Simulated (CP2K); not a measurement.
**KF (SMILES [F][K]): wB97X/def2-TZVPP**

What is the energy change on altering one bond length of KF at wB97X/def2-TZVPP? 

Program for the calculation: CP2K 2026.2.

1 further run of the same task is left out (it didn't finish).

## (1) The structure to begin with

KF: 2 atoms, total charge 0, spin state singlet. As SMILES, `[F][K]`. Geometry: relaxed at PBE0-D4/def2-TZVP.

Bond lengths: F1–K2 2.188 Å.

## (2) A single-point energy at wB97X/def2-TZVPP

The input, qs.inp:

```
&GLOBAL
 PROJECT_NAME qs
 RUN_TYPE ENERGY
 PRINT_LEVEL MEDIUM
&END

&FORCE_EVAL
 METHOD QS
 &DFT
  BASIS_SET_FILE_NAME ./def2_tzvpp.basis
  POTENTIAL_FILE_NAME POTENTIAL
  &QS
   METHOD GAPW
   EPS_DEFAULT 1.0E-10
  &END
  &MGRID
   CUTOFF 280
   REL_CUTOFF 50
   NGRIDS 4
  &END
  &POISSON
   PERIODIC NONE
   POISSON_SOLVER MULTIPOLE
  &END
  &SCF
   SCF_GUESS ATOMIC
   EPS_SCF 1.0E-07
   MAX_SCF 80
   ADDED_MOS 5
   &DIAGONALIZATION
    ALGORITHM STANDARD
   &END
   &MIXING
    METHOD DIRECT_P_MIXING
    ALPHA 0.4
   &END
  &END
  &XC
   &XC_FUNCTIONAL
    &HYB_GGA_XC_WB97X
    &END
   &END
   &HF
    FRACTION 1.0
    &SCREENING
     EPS_SCHWARZ 1.0E-10
    &END
    &INTERACTION_POTENTIAL
     POTENTIAL_TYPE MIX_CL
     SCALE_COULOMB 0.157706
     SCALE_LONGRANGE 0.842294
     OMEGA 0.3
    &END
    &MEMORY
     MAX_MEMORY 1050
    &END
   &END
  &END
  &PRINT
   &MOMENTS
    PERIODIC F
    REFERENCE COM
    MAX_MOMENT 1
   &END
   &MO ON
    ENERGIES T
    OCCUPATION_NUMBERS T
    NDIGITS 6
    &EACH
     QS_SCF 0
    &END
    ADD_LAST NUMERIC
   &END
   &LOWDIN ON
   &END
   &HIRSHFELD OFF
   &END
  &END
 &END
 &SUBSYS
  &CELL
   ABC 11.3 10.1 10.3
   PERIODIC NONE
  &END
  &COORD
   F      0.946100    -0.362400     0.470400
   K     -0.916600     0.302200    -0.466300
  &END
  &TOPOLOGY
   &CENTER_COORDINATES
   &END
  &END
  &KIND F
   BASIS_SET def2-TZVPP
   POTENTIAL ALL
   LEBEDEV_GRID 194
   RADIAL_GRID 100
  &END
  &KIND K
   BASIS_SET def2-TZVPP
   POTENTIAL ALL
   LEBEDEV_GRID 194
   RADIAL_GRID 100
  &END
 &END
&END
```

The run is started by

```bash
$ OMP_NUM_THREADS=1 cp2k.psmp -i qs.inp > qs.out 2>&1
```

Standard output, shortened:

```text
CP2K| version string:                                       CP2K version 2026.2
[...]
 GLOBAL| Method name                                                        CP2K
[...]
 GLOBAL| Run type                                                         ENERGY
[...]
 DFT| Spin restricted Kohn-Sham (RKS) calculation                            RKS
 DFT| Multiplicity                                                             1
[...]
 DFT| Charge                                                                   0
[...]
 FUNCTIONAL| HYB_GGA_XC_WB97X:
[...]
 QS| Method:                                                                GAPW
[...]
 QS| Density cutoff [a.u.]:                                                140.0
[...]
 QS| Relative density cutoff [a.u.]:                                        25.0
[...]
                             - Atoms:                                          2
[...]
                             - Spherical basis functions:                     64
[...]
 Number of electrons:                                                         28
[...]
     1 P_Mix/Diag. 0.40E+00    4.5     0.76506347      -699.5284036941 -7.00E+02
[...]
    16 DIIS/Diag.  0.70E-07    1.2     0.00000003      -699.8404535960  1.14E-13
  *** SCF run converged in    16 steps ***
[...]
  Overlap energy of the core charge distribution:               0.00000000000000
  Self energy of the core charge distribution:               -359.15393926072323
  Core Hamiltonian energy:                                   -360.07275712688363
  Hartree energy:                                              58.97654700884328
  Exchange-correlation energy:                                 -5.92240787367270
  Hartree-Fock Exchange energy:                               -10.58666712145047
[...]
                     Mulliken Population Analysis
 #  Atom  Element  Kind  Atomic population                           Net charge
       1     F        1          9.766346                             -0.766346
       2     K        2         18.233654                              0.766346
 # Total charge                             28.000000                  0.000000
[...]
  Dipole moment [Debye]
    X= -0.7415515E+01 Y=  0.2652922E+01 Z= -0.3737287E+01  Total=      8.7175206
 ENERGY| Total FORCE_EVAL ( QS ) energy [hartree]           -699.840453595950862
[...]
```

Run time: 24 s. Hardware: 1 thread of Arm Neoverse V1, shared host; peak memory 0.69 GiB.

## (3) The distorted shape, same level

The input, run.inp:

```
&GLOBAL
   PROJECT run
   RUN_TYPE ENERGY
   PRINT_LEVEL MEDIUM
&END

&FORCE_EVAL
   METHOD QUICKSTEP
   &DFT
      BASIS_SET_FILE_NAME ./def2_tzvpp.basis
      POTENTIAL_FILE_NAME POTENTIAL
      &QS
         METHOD GAPW
         EPS_DEFAULT 1.0E-10
      &END
      # plane-wave cutoff in Ry
      &MGRID
         CUTOFF 280
         REL_CUTOFF 50
         NGRIDS 4
      &END
      &POISSON
         PERIODIC NONE
         POISSON_SOLVER MULTIPOLE
      &END
      # SCF settings
      &SCF
         SCF_GUESS ATOMIC
         EPS_SCF 1.0E-07
         MAX_SCF 100
         ADDED_MOS 3
         &DIAGONALIZATION
            ALGORITHM STANDARD
         &END
         &MIXING
            METHOD DIRECT_P_MIXING
            ALPHA 0.4
         &END
      &END
      # functional
      &XC
         &XC_FUNCTIONAL
            &HYB_GGA_XC_WB97X
            &END
         &END
         # exact exchange
         &HF
            FRACTION 1.0
            &SCREENING
               EPS_SCHWARZ 1.0E-10
            &END
            &INTERACTION_POTENTIAL
               POTENTIAL_TYPE MIX_CL
               SCALE_COULOMB 0.157706
               SCALE_LONGRANGE 0.842294
               OMEGA 0.3
            &END
            &MEMORY
               MAX_MEMORY 1050
            &END
         &END
      &END
      &PRINT
         &MOMENTS
            PERIODIC F
            REFERENCE COM
            MAX_MOMENT 1
         &END
         &MO ON
            ENERGIES T
            OCCUPATION_NUMBERS T
            NDIGITS 6
            &EACH
               QS_SCF 0
            &END
            ADD_LAST NUMERIC
         &END
         &LOWDIN ON
         &END
         &HIRSHFELD OFF
         &END
         &MO_MOLDEN ON
            NDIGITS 8
         &END
      &END
   &END
   &SUBSYS
      &CELL
         ABC 12.8 10.6 11.1
         PERIODIC NONE
      &END
      &COORD
         F      2.436278    -0.894086     1.219769
         K     -0.916600     0.302200    -0.466300
      &END
      &TOPOLOGY
         &CENTER_COORDINATES
         &END
      &END
      &KIND F
         BASIS_SET def2-TZVPP
         POTENTIAL ALL
         LEBEDEV_GRID 194
         RADIAL_GRID 100
      &END
      &KIND K
         BASIS_SET def2-TZVPP
         POTENTIAL ALL
         LEBEDEV_GRID 194
         RADIAL_GRID 100
      &END
   &END
&END
```

The run is started by

```bash
$ OMP_NUM_THREADS=1 cp2k.psmp -i run.inp > run.out 2>&1
```

Standard output, shortened:

```text
CP2K| version string:                                       CP2K version 2026.2
[...]
 GLOBAL| Method name                                                        CP2K
[...]
 GLOBAL| Run type                                                         ENERGY
[...]
 DFT| Spin restricted Kohn-Sham (RKS) calculation                            RKS
 DFT| Multiplicity                                                             1
[...]
 DFT| Charge                                                                   0
[...]
 FUNCTIONAL| HYB_GGA_XC_WB97X:
[...]
 QS| Method:                                                                GAPW
[...]
 QS| Density cutoff [a.u.]:                                                140.0
[...]
 QS| Relative density cutoff [a.u.]:                                        25.0
[...]
                             - Atoms:                                          2
[...]
                             - Spherical basis functions:                     64
[...]
 Number of electrons:                                                         28
[...]
     1 P_Mix/Diag. 0.40E+00    4.6     0.76622980      -699.4392371803 -6.99E+02
[...]
    19 DIIS/Diag.  0.55E-07    1.5     0.00000007      -699.7534851052 -7.96E-13
  *** SCF run converged in    19 steps ***
[...]
  Overlap energy of the core charge distribution:               0.00000000000000
  Self energy of the core charge distribution:               -359.15393926072323
  Core Hamiltonian energy:                                   -360.21994505739013
  Hartree energy:                                              59.14438102489888
  Exchange-correlation energy:                                 -5.88261797665656
  Hartree-Fock Exchange energy:                               -10.57589377555072
[...]
                     Mulliken Population Analysis
 #  Atom  Element  Kind  Atomic population                           Net charge
       1     F        1          9.845148                             -0.845148
       2     K        2         18.154852                              0.845148
 # Total charge                             28.000000                 -0.000000
[...]
  Dipole moment [Debye]
    X= -0.1468661E+02 Y=  0.5258457E+01 Z= -0.7403746E+01  Total=     17.2674069
 ENERGY| Total FORCE_EVAL ( QS ) energy [hartree]           -699.753485105229061
[...]
```

Wall time 32 s (1 thread of Arm Neoverse V1, shared host); peak memory 0.82 GiB.

## (4) Summary of results

At wB97X/def2-TZVPP:

| quantity | value |
| --- | --- |
| first shape: total energy | -699.84045 Eh |
| first shape: dipole moment | 8.72 D |
| first shape: HOMO energy | -8.81 eV |
| first shape: LUMO energy | 0.47 eV |
| first shape: HOMO–LUMO gap | 9.28 eV |
| distorted shape: total energy | -699.75349 Eh |
| distorted shape: dipole moment | 17.27 D |
| distorted shape: HOMO energy | -6.11 eV |
| distorted shape: LUMO energy | -0.44 eV |
| distorted shape: HOMO–LUMO gap | 5.67 eV |
| energy change with the F1–K2 bond stretched from 2.188 to 3.939 Å | 2.367 eV |

In words: With the F1–K2 bond stretched from 2.188 to 3.939 Å the energy rises by 2.37 eV (228 kJ/mol). The first shape isn't relaxed at this level, so the change isn't measured from a minimum.
